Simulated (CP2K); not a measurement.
**C2H2BF (SMILES C#CBF): a first try and a second**

Aim: the energy of C2H2BF at GFN2-xTB.

The results are computed with CP2K 2026.2.

3 further runs of the same task are left out: 1 that didn't finish, 2 set aside as unsound or not needed.

## 1. The system as given

The species is C2H2BF (6 atoms), meant as a singlet with charge 0. SMILES: `C#CBF`. The coordinates come from a PBE0-D4/def2-TZVP relaxation.

Bond lengths: C1–C2 1.206 Å, C2–B3 1.520 Å, B3–F4 1.320 Å, C1–H5 1.066 Å, B3–H6 1.195 Å. Angles: C1–C2–B3 177.2°, C2–B3–F4 119.6°, C2–C1–H5 179.5°, C2–B3–H6 122.2°, F4–B3–H6 118.2°.

## 2. Try one

Input file qs.inp:

```
&GLOBAL
  PROJECT_NAME qs
  RUN_TYPE ENERGY
  PRINT_LEVEL MEDIUM
&END GLOBAL
&FORCE_EVAL
  METHOD QUICKSTEP
  &DFT
    CHARGE 6
    &QS
      METHOD XTB
      EPS_DEFAULT 1.0E-10
      &XTB
        GFN_TYPE TBLITE
        &TBLITE
          METHOD GFN2
        &END TBLITE
        CHECK_ATOMIC_CHARGES F
      &END XTB
    &END QS
    &POISSON
      PERIODIC NONE
      POISSON_SOLVER ANALYTIC
    &END POISSON
    &SCF
      SCF_GUESS ATOMIC
      EPS_SCF 1.0E-06
      MAX_SCF 70
      ADDED_MOS 8
      &DIAGONALIZATION
        ALGORITHM STANDARD
      &END DIAGONALIZATION
      &MIXING
        METHOD DIRECT_P_MIXING
        ALPHA 0.4
      &END MIXING
    &END SCF
    ! extra output
    &PRINT
      &MOMENTS
        PERIODIC F
        REFERENCE COM
        MAX_MOMENT 1
      &END MOMENTS
      &MO ON
        ENERGIES T
        OCCUPATION_NUMBERS T
        NDIGITS 6
        &EACH
          QS_SCF 0
        &END EACH
        ADD_LAST NUMERIC
      &END MO
      &HIRSHFELD OFF
      &END HIRSHFELD
    &END PRINT
  &END DFT
  ! atoms, cell and kinds
  &SUBSYS
    ! box in angstrom
    &CELL
      ABC 8.1 11.7 12.1
      PERIODIC NONE
    &END CELL
    &COORD
      C     -0.021100     0.988400    -1.258500
      C      0.000900     0.222400    -0.327200
      B      0.026000    -0.684600     0.891800
      F      0.064900    -1.994400     0.729000
      H     -0.040400     1.658500    -2.087600
      H      0.011700    -0.254300     2.006400
    &END COORD
    &TOPOLOGY
      &CENTER_COORDINATES
      &END CENTER_COORDINATES
    &END TOPOLOGY
  &END SUBSYS
&END FORCE_EVAL
```

Command:

```sh
$ OMP_NUM_THREADS=1 cp2k.psmp qs.inp > qs.out
```

The log of the run:

```text
CP2K| version string:                                       CP2K version 2026.2
[...]
 GLOBAL| Method name                                                        CP2K
[...]
 GLOBAL| Run type                                                         ENERGY
[...]
                             - Atoms:                                          6
[...]
                             - Spherical basis functions:                     18
[...]
 Number of electrons:                                                         14
[...]
  *** SCF run converged in    31 steps ***
[...]
  Fermi energy:                                                -2.24214826467743
[...]
 TB_DIPOLE| Moment [Debye]         -0.39599201      13.34999284      -2.58092775
 TB_DIPOLE| Derivative [a.u.]       0.00000000       0.00000000       0.00000000
[...]
 ENERGY| Total FORCE_EVAL ( QS ) energy [hartree]             -3.394022140155788
[...]
```

Wall time 1.3 s (1 thread of AMD EPYC 7R43 (Zen 3), shared host); peak memory 0.18 GiB.

## 3. Reading the log

It ran to the end. The result can't be trusted all the same.

Cause: the charge typed isn't that of the species meant. To mend it: charge 0 in place of 6.

## 4. Second attempt

Input file job.inp:

```
&GLOBAL
   PROJECT job
   RUN_TYPE ENERGY
   PRINT_LEVEL MEDIUM
&END GLOBAL

&FORCE_EVAL
   METHOD QUICKSTEP
   &DFT
      CHARGE 0
      MULTIPLICITY 1
      &QS
         METHOD XTB
         EPS_DEFAULT 1.0E-10
         &XTB
            GFN_TYPE TBLITE
            &TBLITE
               METHOD GFN2
            &END TBLITE
            CHECK_ATOMIC_CHARGES F
         &END XTB
      &END QS
      &POISSON
         PERIODIC NONE
         POISSON_SOLVER ANALYTIC
      &END POISSON
      &SCF
         SCF_GUESS ATOMIC
         EPS_SCF 1.0E-06
         MAX_SCF 150
         ADDED_MOS 8
         &DIAGONALIZATION
            ALGORITHM STANDARD
         &END DIAGONALIZATION
         &MIXING
            METHOD DIRECT_P_MIXING
            ALPHA 0.4
         &END MIXING
      &END SCF
      &PRINT
         &MOMENTS
            PERIODIC F
            REFERENCE COM
            MAX_MOMENT 1
         &END MOMENTS
         &MO ON
            ENERGIES T
            OCCUPATION_NUMBERS T
            NDIGITS 6
            &EACH
               QS_SCF 0
            &END EACH
            ADD_LAST NUMERIC
         &END MO
         &HIRSHFELD OFF
         &END HIRSHFELD
      &END PRINT
   &END DFT
   &SUBSYS
      &CELL
         ABC [angstrom] 8.1 11.7 12.1
         PERIODIC NONE
      &END CELL
      &COORD
         C     -0.021100     0.988400    -1.258500
         C      0.000900     0.222400    -0.327200
         B      0.026000    -0.684600     0.891800
         F      0.064900    -1.994400     0.729000
         H     -0.040400     1.658500    -2.087600
         H      0.011700    -0.254300     2.006400
      &END COORD
      &TOPOLOGY
         &CENTER_COORDINATES
         &END CENTER_COORDINATES
      &END TOPOLOGY
   &END SUBSYS
&END FORCE_EVAL
```

Command:

```sh
$ OMP_NUM_THREADS=1 cp2k.psmp -i job.inp -o job.out
```

The log of the run:

```text
CP2K| version string:                                       CP2K version 2026.2
[...]
 GLOBAL| Method name                                                        CP2K
[...]
 GLOBAL| Run type                                                         ENERGY
[...]
                             - Atoms:                                          6
[...]
                             - Spherical basis functions:                     18
[...]
 Number of electrons:                                                         20
[...]
  *** SCF run converged in    16 steps ***
[...]
  Fermi energy:                                                -0.30979528696238
[...]
 TB_DIPOLE| Moment [Debye]         -0.04425953       1.50040878      -0.28280973
 TB_DIPOLE| Derivative [a.u.]       0.00000000       0.00000000       0.00000000
[...]
 ENERGY| Total FORCE_EVAL ( QS ) energy [hartree]            -11.233315858173048
[...]
```

Wall time 1.2 s (1 thread of AMD EPYC 7R43 (Zen 3), shared host); peak memory 0.18 GiB.

## 5. Summary of results

At GFN2-xTB:

```
                                 quantity         value
                             total energy  -11.23332 Eh
dipole moment (from atomic charges alone)        1.53 D
                              HOMO energy     -11.71 eV
                              LUMO energy      -7.53 eV
                            HOMO–LUMO gap       4.17 eV
```

What this shows: The dipole comes from point charges on the atoms alone, without atomic dipoles, so it is partial.
